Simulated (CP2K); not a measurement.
**BGeNH6 (SMILES B[NH][GeH3]): PBE/DZVP-MOLOPT-SR-GTH (core potential)**

What is the energy change on altering one bond length of BGeNH6 at PBE/DZVP-MOLOPT-SR-GTH (core potential)? 

The results are computed with CP2K 2026.2.

## (1) The structure to begin with

The species is BGeNH6 (9 atoms), meant as a singlet with charge 0. SMILES: `B[NH][GeH3]`. The coordinates come from a PBE0-D4/def2-TZVP relaxation.

Bond lengths: B1–N2 1.392 Å, N2–Ge3 1.854 Å, B1–H4 1.199 Å, B1–H5 1.199 Å, N2–H6 1.010 Å, Ge3–H7 1.538 Å, Ge3–H8 1.530 Å, Ge3–H9 1.538 Å. Some angles: B1–N2–Ge3 126.2°, B1–N2–H6 117.9°, Ge3–N2–H6 115.9°, N2–B1–H4 119.2°, N2–B1–H5 119.6°, N2–Ge3–H7 109.1°, N2–Ge3–H8 106.5°, N2–Ge3–H9 109.1°, H4–B1–H5 121.2°, H7–Ge3–H8 111.5°.

## (2) A single-point energy at PBE/DZVP-MOLOPT-SR-GTH (core potential)

Input file job.inp:

```
&GLOBAL
 PROJECT_NAME job
 RUN_TYPE ENERGY
 PRINT_LEVEL MEDIUM
&END

&FORCE_EVAL
 METHOD QS
 &DFT
  BASIS_SET_FILE_NAME BASIS_MOLOPT
  POTENTIAL_FILE_NAME GTH_POTENTIALS
  &QS
   METHOD GPW
   EPS_DEFAULT 1.0E-10
  &END
  &MGRID
   CUTOFF 400
   REL_CUTOFF 50
   NGRIDS 4
  &END
  &POISSON
   PERIODIC NONE
   POISSON_SOLVER MULTIPOLE
  &END
  &SCF
   SCF_GUESS ATOMIC
   EPS_SCF 1.0E-06
   MAX_SCF 100
   ADDED_MOS 5
   &DIAGONALIZATION
    ALGORITHM STANDARD
   &END
   &MIXING
    METHOD BROYDEN_MIXING
    ALPHA 0.3
    NBUFFER 8
   &END
  &END
  &XC
   &XC_FUNCTIONAL PBE
   &END
  &END
  &PRINT
   &MOMENTS
    PERIODIC F
    REFERENCE COM
    MAX_MOMENT 1
   &END
   &MO ON
    ENERGIES T
    OCCUPATION_NUMBERS T
    NDIGITS 6
    &EACH
     QS_SCF 0
    &END
    ADD_LAST NUMERIC
   &END
   &HIRSHFELD OFF
   &END
  &END
 &END
 &SUBSYS
  &CELL
   ABC 10.5 10.7 11
   PERIODIC NONE
  &END
  &COORD
   UNIT bohr
   B     -1.6516206     1.1895826    -2.1975625
   N     -0.0440306     1.2984308    -0.1184858
   Ge     1.2570458    -1.4388375     1.6376367
   H     -2.3014974    -0.8328023    -2.9876570
   H     -2.3604569     3.1123789    -3.1649133
   H      0.4798015     3.0205382     0.5149504
   H      4.1604210    -1.3507762     1.5210406
   H      0.2171295    -3.8081761     0.3488434
   H      0.4106375    -1.2774549     4.4138333
  &END
  &TOPOLOGY
   &CENTER_COORDINATES
   &END
  &END
  &KIND B
   BASIS_SET DZVP-MOLOPT-SR-GTH-q3
   POTENTIAL GTH-PBE-q3
  &END
  &KIND N
   BASIS_SET DZVP-MOLOPT-SR-GTH-q5
   POTENTIAL GTH-PBE-q5
  &END
  &KIND Ge
   BASIS_SET DZVP-MOLOPT-SR-GTH-q4
   POTENTIAL GTH-PBE-q4
  &END
  &KIND H
   BASIS_SET DZVP-MOLOPT-SR-GTH-q1
   POTENTIAL GTH-PBE-q1
  &END
 &END
&END
```

Launch:

```
OMP_NUM_THREADS=1 cp2k.psmp -i job.inp > job.out 2>&1
```

The log of the run:

```text
CP2K| version string:                                       CP2K version 2026.2
[...]
 GLOBAL| Method name                                                        CP2K
[...]
 GLOBAL| Run type                                                         ENERGY
[...]
 DFT| Spin restricted Kohn-Sham (RKS) calculation                            RKS
 DFT| Multiplicity                                                             1
[...]
 DFT| Charge                                                                   0
[...]
 FUNCTIONAL| PBE:
 QS| Method:                                                                 GPW
[...]
 QS| Density cutoff [a.u.]:                                                200.0
[...]
 QS| Relative density cutoff [a.u.]:                                        25.0
[...]
                             - Atoms:                                          9
[...]
                             - Spherical basis functions:                     69
[...]
 Number of electrons:                                                         18
[...]
     1 NoMix/Diag. 0.30E+00    2.0     1.15839576       -19.3500392790 -1.94E+01
[...]
    18 Broy./Diag. 0.30E+00    2.5     0.00000064       -20.2207414150  2.31E-06
  *** SCF run converged in    18 steps ***
[...]
  Overlap energy of the core charge distribution:               0.00000603885525
  Self energy of the core charge distribution:                -47.73126577736427
  Core Hamiltonian energy:                                     14.38990969375420
  Hartree energy:                                              20.01059692447623
  Exchange-correlation energy:                                 -6.88998829476662
  Total energy:                                               -20.22074141504521
[...]
                     Mulliken Population Analysis
 #  Atom  Element  Kind  Atomic population                           Net charge
       1     B        1          3.275285                             -0.275285
       2     N        2          5.307858                             -0.307858
       3     Ge       3          3.894923                              0.105077
       4     H        4          0.935688                              0.064312
       5     H        4          0.931167                              0.068833
       6     H        4          0.879873                              0.120127
       7     H        4          0.925881                              0.074119
       8     H        4          0.923360                              0.076640
       9     H        4          0.925965                              0.074035
 # Total charge                             18.000000                  0.000000
[...]
  Dipole moment [Debye]
    X=  0.1253330E+01 Y= -0.1717188E+00 Z=  0.1622309E+01  Total=      2.0572333
 ENERGY| Total FORCE_EVAL ( QS ) energy [hartree]            -20.220741415045207
[...]
```

It took 54 s on 1 thread of Intel Xeon Platinum 8375C at 2.90GHz (Ice Lake), shared host; peak memory 1.7 GiB.

## (3) The distorted shape at the same level

Input file molecule.xyz:

```xyz
9

B     -0.686444     0.120733    -0.906941
N      0.164256     0.178333     0.193259
Ge     0.852756    -1.270167     1.122559
H     -1.030344    -0.949467    -1.325041
H     -1.249100     1.647000    -1.674800
H      0.441456     1.089633     0.528459
H      2.389156    -1.223567     1.060859
H      0.302456    -2.523967     0.440559
H      0.404856    -1.184767     2.591659
```

Input file qs.inp:

```
&GLOBAL
    PROJECT qs
    RUN_TYPE ENERGY
    PRINT_LEVEL MEDIUM
&END GLOBAL

&FORCE_EVAL
    METHOD QUICKSTEP
    &DFT
        BASIS_SET_FILE_NAME BASIS_MOLOPT
        POTENTIAL_FILE_NAME GTH_POTENTIALS
        CHARGE 0
        MULTIPLICITY 1
        ! Quickstep
        &QS
            METHOD GPW
            EPS_DEFAULT 1.0E-10
        &END QS
        &MGRID
            CUTOFF 400
            REL_CUTOFF 50
            NGRIDS 4
        &END MGRID
        ! no periodic images
        &POISSON
            PERIODIC NONE
            POISSON_SOLVER MULTIPOLE
        &END POISSON
        ! SCF settings
        &SCF
            SCF_GUESS ATOMIC
            EPS_SCF 1.0E-06
            MAX_SCF 150
            ADDED_MOS 10
            &DIAGONALIZATION
                ALGORITHM STANDARD
            &END DIAGONALIZATION
            &MIXING
                METHOD PULAY_MIXING
                ALPHA 0.2
                NBUFFER 8
            &END MIXING
        &END SCF
        &XC
            &XC_FUNCTIONAL PBE
            &END XC_FUNCTIONAL
        &END XC
        &PRINT
            &MOMENTS
                PERIODIC F
                REFERENCE COM
                MAX_MOMENT 1
            &END MOMENTS
            &MO ON
                ENERGIES T
                OCCUPATION_NUMBERS T
                NDIGITS 6
                &EACH
                    QS_SCF 0
                &END EACH
                ADD_LAST NUMERIC
            &END MO
            &HIRSHFELD OFF
            &END HIRSHFELD
        &END PRINT
    &END DFT
    ! atoms, cell and kinds
    &SUBSYS
        &CELL
            ABC [angstrom] 10.6 11.2 11.3
            PERIODIC NONE
        &END CELL
        &TOPOLOGY
            COORD_FILE_NAME molecule.xyz
            COORD_FILE_FORMAT XYZ
            &CENTER_COORDINATES
            &END CENTER_COORDINATES
        &END TOPOLOGY
        &KIND B
            BASIS_SET DZVP-MOLOPT-SR-GTH-q3
            POTENTIAL GTH-PBE-q3
        &END KIND
        &KIND N
            BASIS_SET DZVP-MOLOPT-SR-GTH-q5
            POTENTIAL GTH-PBE-q5
        &END KIND
        &KIND Ge
            BASIS_SET DZVP-MOLOPT-SR-GTH-q4
            POTENTIAL GTH-PBE-q4
        &END KIND
        &KIND H
            BASIS_SET DZVP-MOLOPT-SR-GTH-q1
            POTENTIAL GTH-PBE-q1
        &END KIND
    &END SUBSYS
&END FORCE_EVAL
```

Launch:

```
OMP_NUM_THREADS=1 cp2k.psmp -i qs.inp > qs.out 2>&1
```

The log of the run:

```text
CP2K| version string:                                       CP2K version 2026.2
[...]
 GLOBAL| Method name                                                        CP2K
[...]
 GLOBAL| Run type                                                         ENERGY
[...]
 DFT| Spin restricted Kohn-Sham (RKS) calculation                            RKS
 DFT| Multiplicity                                                             1
[...]
 DFT| Charge                                                                   0
[...]
 FUNCTIONAL| PBE:
 QS| Method:                                                                 GPW
[...]
 QS| Density cutoff [a.u.]:                                                200.0
[...]
 QS| Relative density cutoff [a.u.]:                                        25.0
[...]
                             - Atoms:                                          9
[...]
                             - Spherical basis functions:                     69
[...]
 Number of electrons:                                                         18
[...]
     1 NoMix/Diag. 0.20E+00    1.9     0.97187208       -19.2926913128 -1.93E+01
[...]
    17 Pulay/Diag. 0.20E+00    2.3     0.00000076       -20.1531851857 -4.07E-06
  *** SCF run converged in    17 steps ***
[...]
  Overlap energy of the core charge distribution:               0.00000464145935
  Self energy of the core charge distribution:                -47.73126577736427
  Core Hamiltonian energy:                                     14.16044466506766
  Hartree energy:                                              20.20271239327234
  Exchange-correlation energy:                                 -6.78508110813104
  Total energy:                                               -20.15318518569597
[...]
                     Mulliken Population Analysis
 #  Atom  Element  Kind  Atomic population                           Net charge
       1     B        1          3.433025                             -0.433025
       2     N        2          5.278755                             -0.278755
       3     Ge       3          3.885974                              0.114026
       4     H        4          0.916768                              0.083232
       5     H        4          0.838982                              0.161018
       6     H        4          0.875903                              0.124097
       7     H        4          0.923900                              0.076100
       8     H        4          0.922710                              0.077290
       9     H        4          0.923984                              0.076016
 # Total charge                             18.000000                  0.000000
[...]
  Dipole moment [Debye]
    X=  0.1557195E+01 Y= -0.6679877E+00 Z=  0.2026498E+01  Total=      2.6415448
 ENERGY| Total FORCE_EVAL ( QS ) energy [hartree]            -20.153185185695968
[...]
```

Wall time 43 s (1 thread of Intel Xeon Platinum 8375C at 2.90GHz (Ice Lake), shared host); peak memory 1.6 GiB.

## (4) Outcome

Level: PBE/DZVP-MOLOPT-SR-GTH (core potential).

| quantity | value |
| --- | --- |
| first shape: total energy | -20.22074 Eh |
| first shape: dipole moment | 2.06 D |
| first shape: HOMO energy | -6.83 eV |
| first shape: LUMO energy | -0.60 eV |
| first shape: HOMO–LUMO gap | 6.23 eV |
| distorted shape: total energy | -20.15319 Eh |
| distorted shape: dipole moment | 2.64 D |
| distorted shape: HOMO energy | -6.01 eV |
| distorted shape: LUMO energy | -0.74 eV |
| distorted shape: HOMO–LUMO gap | 5.27 eV |
| energy change with the B1–H5 bond stretched from 1.199 to 1.799 Å | 1.838 eV |

In words: With the B1–H5 bond stretched from 1.199 to 1.799 Å the energy rises by 1.84 eV (177 kJ/mol). The first shape isn't relaxed at this level, so the change isn't measured from a minimum.
